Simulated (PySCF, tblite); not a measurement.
# C₆H₁₆BNO: geometry, infrared bands and NMR shifts

Aim: predict the infrared bands and NMR shifts of C₆H₁₆BNO (`CC(C)(C)[N@H+]1[BH2-]COC1`).

Computed with tblite 0.8.0 and PySCF 2.14.0, with density-fitted response routines of our own, on a single molecule in the gas phase. Atoms count from 0, in the outputs and in this text.

## Step 1: Starting geometry

25 atoms, charge 0, multiplicity 1; geometry from: force field or distance geometry start.

Bonds of the start (Å): C0–C1 1.51, C1–C2 1.53, C1–C3 1.50, C1–N4 1.43, N4–B5 1.53, B5–C6 1.61, C6–O7 1.37, O7–C8 1.38, C8–N4 1.45, C0–H9 1.12, C0–H10 1.11, C0–H11 1.12, C2–H12 1.12, C2–H13 1.12, C2–H14 1.09, C3–H15 1.12, C3–H16 1.12, C3–H17 1.10, N4–H18 1.06, B5–H19 1.18, B5–H20 1.19, C6–H21 1.10, C6–H22 1.13, C8–H23 1.13, C8–H24 1.12.

## Step 2: Geometry optimisation with GFN2-xTB

Job settings and geometry (Å):

```
{"job": {"kind": "relax", "xc": "GFN2-xTB", "basis": "xTB"}, "charge": 0, "multiplicity": 1}
C     -1.680400     0.910600    -0.957800
C     -0.908600    -0.012000    -0.050500
C     -1.554000     0.116300     1.329800
C     -1.125000    -1.406500    -0.548400
N      0.448900     0.425500    -0.054300
B      1.307800    -0.149300     1.073400
C      2.734200     0.297500     0.464300
O      2.574200     0.145400    -0.888000
C      1.235300    -0.024500    -1.182400
H     -2.147600     1.752000    -0.376800
H     -0.927000     1.368100    -1.636800
H     -2.451200     0.342000    -1.541100
H     -1.857000     1.190000     1.444300
H     -2.446100    -0.552000     1.418600
H     -0.877000    -0.174200     2.139200
H     -0.468700    -2.113000     0.013100
H     -2.204800    -1.659700    -0.392900
H     -0.957800    -1.414400    -1.631400
H      0.537800     1.476900     0.016000
H      1.299300    -1.328600     1.103400
H      1.092900     0.361400     2.123600
H      3.572200    -0.260300     0.902000
H      2.796200     1.403600     0.670700
H      1.056400    -1.130900    -1.286400
H      0.939200     0.460100    -2.142500
```

Launch:

```console
$ OMP_NUM_THREADS=1 python probes_run.py task.json out
```

The driver reads the jobs from task.json and runs them one after another.

Log:

```text
step      E/eV     max force
  0    -794.56619    2.809
  1    -795.00686    1.231
  2    -795.14950    0.721
  3    -795.25566    0.645
  4    -795.36809    0.618
  5    -795.44152    0.564
  6    -795.48440    0.449
  7    -795.51642    0.394
  8    -795.54038    0.431
  9    -795.55880    0.308
 10    -795.57250    0.268
 11    -795.58388    0.230
 12    -795.59643    0.331
 13    -795.60993    0.309
 14    -795.62215    0.252
 15    -795.63283    0.232
 16    -795.64328    0.234
 17    -795.65438    0.267
 18    -795.66636    0.251
 19    -795.67869    0.218
 20    -795.69137    0.231
 21    -795.70550    0.306
 22    -795.72053    0.365
 23    -795.73377    0.268
 24    -795.74502    0.227
 25    -795.75562    0.235
 26    -795.76471    0.320
 27    -795.77044    0.361
 28    -795.77750    0.196
 29    -795.78232    0.186
 30    -795.78650    0.163
 31    -795.79131    0.224
 32    -795.79566    0.175
 33    -795.79907    0.120
 34    -795.80197    0.117
 35    -795.80518    0.196
 36    -795.80880    0.218
 37    -795.81229    0.159
 38    -795.81543    0.121
 39    -795.81869    0.160
 40    -795.82265    0.245
 41    -795.82710    0.261
 42    -795.83101    0.179
 43    -795.83377    0.108
 44    -795.83550    0.144
 45    -795.83788    0.143
 46    -795.84066    0.101
 47    -795.84283    0.087
 48    -795.84455    0.101
 49    -795.84579    0.075
 50    -795.84660    0.044
 51    -795.84712    0.040
 52    -795.84757    0.047
 53    -795.84815    0.059
 54    -795.84904    0.060
 55    -795.85016    0.068
 56    -795.85118    0.054
 57    -795.85202    0.056
 58    -795.85290    0.068
 59    -795.85402    0.065
 60    -795.85517    0.103
 61    -795.85605    0.056
 62    -795.85671    0.043
 63    -795.85717    0.038
 64    -795.85751    0.039
 65    -795.85801    0.038
 66    -795.85835    0.042
 67    -795.85864    0.044
 68    -795.85895    0.043
 69    -795.85937    0.040
 70    -795.85983    0.048
 71    -795.86026    0.048
 72    -795.86061    0.042
 73    -795.86095    0.040
 74    -795.86133    0.044
 75    -795.86177    0.052
 76    -795.86222    0.047
 77    -795.86261    0.040
 78    -795.86294    0.031
 79    -795.86324    0.034
 80    -795.86350    0.037
 81    -795.86373    0.035
 82    -795.86397    0.032
 83    -795.86420    0.036
 84    -795.86440    0.031
 85    -795.86455    0.022
 86    -795.86466    0.021
 87    -795.86478    0.026
 88    -795.86498    0.031
 89    -795.86519    0.029
 90    -795.86536    0.026
 91    -795.86554    0.026
 92    -795.86571    0.032
 93    -795.86590    0.032
 94    -795.86606    0.027
 95    -795.86620    0.028
 96    -795.86634    0.026
 97    -795.86649    0.026
 98    -795.86662    0.026
 99    -795.86671    0.027
100    -795.86680    0.027
101    -795.86692    0.030
102    -795.86709    0.027
103    -795.86727    0.028
104    -795.86744    0.027
105    -795.86757    0.026
106    -795.86771    0.025
107    -795.86785    0.022
108    -795.86796    0.023
109    -795.86806    0.020
110    -795.86814    0.019
111    -795.86823    0.021
112    -795.86830    0.015
113    -795.86835    0.014
114    -795.86839    0.012
115    -795.86842    0.011
116    -795.86845    0.008
```

Step by step: (not every step is listed)

```csv
step,energy from step 0 (eV),largest force (eV/Å)
0,0.0000,2.8090
1,-0.4407,1.2306
2,-0.5833,0.7209
3,-0.6895,0.6448
4,-0.8019,0.6182
5,-0.8753,0.5636
6,-0.9182,0.4494
7,-0.9502,0.3944
8,-0.9742,0.4308
18,-1.1002,0.2506
28,-1.2113,0.1957
38,-1.2492,0.1208
48,-1.2784,0.1012
58,-1.2867,0.0675
68,-1.2928,0.0426
78,-1.2967,0.0313
88,-1.2988,0.0312
98,-1.3004,0.0265
108,-1.3018,0.0227
111,-1.3020,0.0206
112,-1.3021,0.0152
113,-1.3022,0.0136
114,-1.3022,0.0123
115,-1.3022,0.0110
116,-1.3023,0.0078
```

Close pairs (by a distance rule), those that changed most:

```csv
bond,before (Å),after (Å),change (Å)
N4–B5,1.530,1.661,+0.131
C6–O7,1.370,1.451,+0.080
C1–N4,1.426,1.482,+0.055
N4–H18,1.057,1.019,-0.039
C6–H22,1.127,1.090,-0.037
C0–H9,1.124,1.089,-0.035
C0–H11,1.121,1.087,-0.035
C2–H12,1.121,1.088,-0.034
```

The end geometry stands in the next job.

## Step 3: Infrared spectrum with GFN2-xTB

Job settings and geometry (Å):

```
{"job": {"kind": "ir", "xc": "GFN2-xTB", "basis": "xTB"}, "charge": 0, "multiplicity": 1}
C     -1.765632     0.817427    -1.112019
C     -1.015174    -0.040697    -0.085645
C     -1.671010     0.130459     1.285834
C     -1.065314    -1.509693    -0.500576
N      0.384361     0.432321     0.025999
B      1.390501    -0.114655     1.228939
C      2.819539     0.207401     0.483723
O      2.481782     0.790808    -0.800803
C      1.254671     0.290052    -1.160896
H     -1.694514     1.875085    -0.863342
H     -1.376663     0.669288    -2.116489
H     -2.817456     0.543562    -1.119136
H     -1.628999     1.168736     1.607458
H     -2.713922    -0.172637     1.242231
H     -1.158498    -0.477197     2.024422
H     -0.413440    -2.099762     0.135962
H     -2.080738    -1.881681    -0.393969
H     -0.765279    -1.642291    -1.536892
H      0.349344     1.429846     0.228923
H      1.199050    -1.276498     1.393514
H      1.187854     0.547129     2.195775
H      3.432835    -0.682837     0.299343
H      3.452981     0.942400     0.980812
H      1.309649    -0.781415    -1.408796
H      0.893133     0.858993    -2.025240
```

Log:

```text
mode    cm-1     km/mol
  1      65.4      0.20
  2      92.5      3.75
  3     184.8      2.19
  4     213.4      1.50
  5     218.5      9.91
  6     234.4      0.22
  7     251.5      6.02
  8     298.8      2.24
  9     322.9      1.79
 10     341.8      0.10
 11     371.3      0.58
 12     431.5      3.19
 13     488.4      4.06
 14     521.5      0.97
 15     604.8     10.29
 16     685.4     27.73
 17     719.7      6.35
 18     820.8      5.02
 19     852.7      8.95
 20     892.1     18.05
 21     948.1      3.74
 22     957.8      7.20
 23     959.9     16.99
 24     967.2      0.01
 25     970.9     23.14
 26    1009.8      5.30
 27    1018.7      9.54
 28    1031.1      1.27
 29    1034.4      6.61
 30    1057.3     30.03
 31    1091.3    170.70
 32    1113.6     26.52
 33    1141.4     80.74
 34    1170.1      8.02
 35    1226.5     58.50
 36    1239.7     49.84
 37    1248.4     32.62
 38    1251.4    101.97
 39    1259.9     31.07
 40    1281.8      7.77
 41    1313.1      1.78
 42    1363.9     66.24
 43    1401.3     16.48
 44    1407.3      9.34
 45    1427.0      6.47
 46    1465.8      1.45
 47    1480.8      0.33
 48    1486.2      2.25
 49    1488.7      2.31
 50    1501.1      4.70
 51    1501.7      1.18
 52    1504.0      3.49
 53    1510.0      9.17
 54    2467.9    245.92
 55    2481.8    170.57
 56    2862.0     43.61
 57    2899.9     99.57
 58    2929.1     54.43
 59    2988.0     62.49
 60    3023.1     21.22
 61    3035.9     36.81
 62    3039.3      6.05
 63    3041.8     25.97
 64    3047.8     47.05
 65    3051.3      3.90
 66    3056.9     52.65
 67    3065.8      6.45
 68    3077.1     10.05
 69    3322.7      2.20
```

Which atoms move in the most intense modes:

```csv
cm⁻¹,km/mol,atoms
1091,170.7,"H20 25 %, H19 20 %, B5 14 %, C8 12 %"
1141,80.7,"H18 31 %, C8 10 %, H22 10 %"
1251,102.0,"H20 30 %, H19 28 %, H24 10 %"
1364,66.2,"H18 48 %, H23 21 %, C1 11 %"
2468,245.9,"H19 49 %, H20 41 %, B5 10 %"
2482,170.6,"H20 52 %, H19 44 %"
2900,99.6,H21 91 %
2988,62.5,H22 92 %
```

## Step 4: Nuclear shieldings: PBE0/pcSseg-1

Settings changed since step 3:

```diff
@@ -1,2 +1,2 @@
-{"job": {"kind": "ir", "xc": "GFN2-xTB", "basis": "xTB"}, "charge": 0, "multiplicity": 1}
+{"job": {"kind": "nmr", "xc": "PBE0", "basis": "pcSseg-1"}, "charge": 0, "multiplicity": 1}
 C     -1.765632     0.817427    -1.112019
```

With the program's defaults for keys left out, this is: GIAO PBE0/pcSseg-1 NMR shielding, non-relativistic, gas phase.

Log:

```text
coarse grid: 19672 points
cycle   1  E = -392.3962512969  dE =  1.033e+00  |g| = 7.000e-01  |ddm| = 4.162e+00
cycle   2  E = -392.3413303061  dE =  5.492e-02  |g| = 9.199e-01  |ddm| = 1.414e+00
cycle   3  E = -392.5065601230  dE = -1.652e-01  |g| = 1.387e-01  |ddm| = 8.351e-01
cycle   4  E = -392.5102493091  dE = -3.689e-03  |g| = 3.939e-02  |ddm| = 1.436e-01
cycle   5  E = -392.5105888675  dE = -3.396e-04  |g| = 8.373e-03  |ddm| = 4.118e-02
cycle   6  E = -392.5106034949  dE = -1.463e-05  |g| = 2.664e-03  |ddm| = 8.809e-03
cycle   7  E = -392.5106050318  dE = -1.537e-06  |g| = 4.605e-04  |ddm| = 2.053e-03
final grid: 186608 points
cycle   8  E = -392.5753695018  dE = -1.081e-04  |g| = 1.397e-02  |ddm| = 5.712e-02
cycle   9  E = -392.5753394108  dE =  3.009e-05  |g| = 1.896e-02  |ddm| = 2.403e-02
cycle  10  E = -392.5754113196  dE = -7.191e-05  |g| = 2.222e-03  |ddm| = 1.444e-02
cycle  11  E = -392.5754122870  dE = -9.674e-07  |g| = 3.483e-04  |ddm| = 1.978e-03
cycle  12  E = -392.5754123105  dE = -2.353e-08  |g| = 9.341e-05  |ddm| = 3.431e-04
cycle  13  E = -392.5754123120  dE = -1.516e-09  |g| = 4.515e-05  |ddm| = 1.080e-04
cycle  14  E = -392.5754123124  dE = -4.186e-10  |g| = 7.140e-06  |ddm| = 4.108e-05
converged SCF energy = -392.5754123124

GIAO shielding tensors (ppm)
atom      isotropic    diamagn.    paramagn.     s11        s22        s33       span
  0 C      154.110     248.680     -94.570    132.227    143.496    186.607     54.380
  1 C      133.990     241.114    -107.124    120.879    122.108    158.982     38.103
  2 C      153.775     248.034     -94.258    134.457    144.440    182.430     47.973
  3 C      164.665     248.380     -83.715    149.017    157.638    187.340     38.322
  4 N      160.546     325.905    -165.359    121.555    160.271    199.811     78.256
  5 B      121.275     188.501     -67.225    105.162    116.506    142.157     36.994
  6 C      118.598     251.642    -133.044     70.128     98.440    187.226    117.099
  7 O      280.445     396.937    -116.492    212.958    290.733    337.645    124.687
  8 C      104.765     245.620    -140.855     72.138    103.391    138.766     66.628
  9 H       30.699      31.676      -0.976     27.357     28.052     36.689      9.332
 10 H       30.219      31.670      -1.451     26.013     28.822     35.820      9.807
 11 H       30.365      30.857      -0.492     26.488     27.831     36.776     10.287
 12 H       30.544      31.759      -1.215     27.121     28.008     36.503      9.382
 13 H       30.770      31.247      -0.476     26.812     28.137     37.362     10.550
 14 H       29.490      31.085      -1.595     24.820     28.924     34.727      9.906
 15 H       29.429      31.305      -1.876     24.262     29.169     34.857     10.595
 16 H       30.892      31.272      -0.381     26.663     28.657     37.356     10.692
 17 H       30.858      31.869      -1.010     26.511     29.177     36.887     10.376
 18 H       29.011      36.784      -7.773     23.343     28.460     35.231     11.888
 19 H       29.515      32.248      -2.733     25.713     29.610     33.222      7.509
 20 H       29.619      32.307      -2.688     25.811     29.028     34.018      8.207
 21 H       27.936      30.366      -2.431     23.657     26.451     33.699     10.042
 22 H       27.829      30.545      -2.716     23.882     25.968     33.637      9.754
 23 H       27.603      32.000      -4.397     21.573     29.718     31.519      9.946
 24 H       27.018      31.052      -4.034     21.197     28.742     31.114      9.918
```

Run time: 1.7 min. Hardware: 1 thread of Arm Neoverse N1, shared host; peak memory 1.1 GiB.

The references, computed at this level on geometries of the same kind, shield at (ppm): 1H TMS 31.72, 13C TMS 186.9, 15N NH3 267.7, 17O H2O 336.1, 11B BF3·OEt2 100.1. Their shielding less the atom's gives the shift. The references are single molecules in the gas phase, so shifts against H2O, NH3, PH3, H3PO4 or CFCl3 are not on the usual liquid scales and can be off by tens of ppm. Atoms listed in one row are averaged.

```csv
atoms,environment,σ (ppm),δ (ppm),δ scaled to CDCl3
C8,sp3 CH2 bonded to N and O,104.8,82.2,78.3
C6,sp3 CH2 bonded to B and O,118.6,68.3,64.8
C1,fully substituted sp3 carbon bonded to N,134.0,52.9,49.7
"C0, C2, C3",methyl carbon,157.5,29.4,26.8
H24,hydrogen on an sp3 CH2 bonded to N and O,27.02,4.70,4.54
H23,hydrogen on an sp3 CH2 bonded to N and O,27.60,4.11,3.98
H22,hydrogen on an sp3 CH2 bonded to B and O,27.83,3.89,3.77
H21,hydrogen on an sp3 CH2 bonded to B and O,27.94,3.78,3.67
H18,hydrogen on a donor nitrogen of a Lewis adduct,29.01,2.71,–
H19,"hydrogen on a boron bonded to C, N, in a 5-membered ring",29.52,2.20,–
H20,"hydrogen on a boron bonded to C, N, in a 5-membered ring",29.62,2.10,–
"H9, H10, H11, H12, H13 and 4 more",hydrogen on a methyl carbon,30.36,1.35,1.38
N4,donor nitrogen of a Lewis adduct,160.5,107.2,–
B5,"boron bonded to C, N, 2 H, in a 5-membered ring",121.3,-21.2,–
O7,ether oxygen,280.4,55.6,–
```

The scaled column applies a straight-line fit of computed shieldings to shifts measured in CDCl3 (root-mean-square error 0.16 ppm for H, 1.9 ppm for C).

The run also stored atomic charges by several schemes (e):

```csv
atoms,Mulliken,IAO,Hirshfeld,ESP fit
"C0, C2, C3",-0.15,-0.42,-0.12,-0.51
C1,-0.42,0.15,0.09,0.47
N4,-0.51,-0.17,-0.01,-0.09
B5,0.02,-0.25,-0.04,0.03
C6,-0.15,-0.19,-0.08,-0.01
O7,-0.51,-0.40,-0.16,-0.42
C8,0.28,0.05,0.06,0.11
```

Mayer bond orders: C0–C1 1.02, C1–C2 1.04, C1–C3 1.02, C1–N4 0.84, N4–B5 0.59, B5–C6 0.91, C6–O7 0.84, O7–C8 1.02, C8–N4 0.87.

Ring of atoms N4, B5, C6, O7, C8: NICS(0) -7.1, NICS(1) -3.4, NICS(1)zz -3.6 ppm (means of both faces).

## Step 5: Outcome

| quantity | value |
| --- | --- |
| strongest single infrared mode (GFN2-xTB) | 2468 cm⁻¹, 246 km/mol |
| zero-point energy (GFN2-xTB) | 138.4 kcal/mol |
| 13C shifts against TMS (PBE0/pcSseg-1, means over atoms taken as alike) | 82.2, 68.3, 52.9, 29.4 ppm |
| 1H shifts against TMS (PBE0/pcSseg-1, means over atoms taken as alike) | 4.70, 4.11, 3.89, 3.78, 2.71, 2.20, 2.10, 1.35 ppm |
| 15N shifts against NH3 (PBE0/pcSseg-1) | 107.2 ppm |
| 11B shifts against BF3·OEt2 (PBE0/pcSseg-1) | -21.2 ppm |
| 17O shifts against H2O (PBE0/pcSseg-1) | 55.6 ppm |

What this shows: Over 116 steps the energy fell by 1.302 eV; of the close pairs, N4–B5 changed most, 1.530 to 1.661 Å. All 69 modes are real, so the xTB geometry is a minimum. The strongest single mode, at 2468 cm⁻¹, moves mainly H19 and H20. GFN2-xTB is a fitted tight-binding method: band positions and strengths are rough. Its intensities can rank the bands wrongly. At PBE0/pcSseg-1: The widest tensor belongs to O7: span 125 ppm, with a paramagnetic part of -116 ppm.
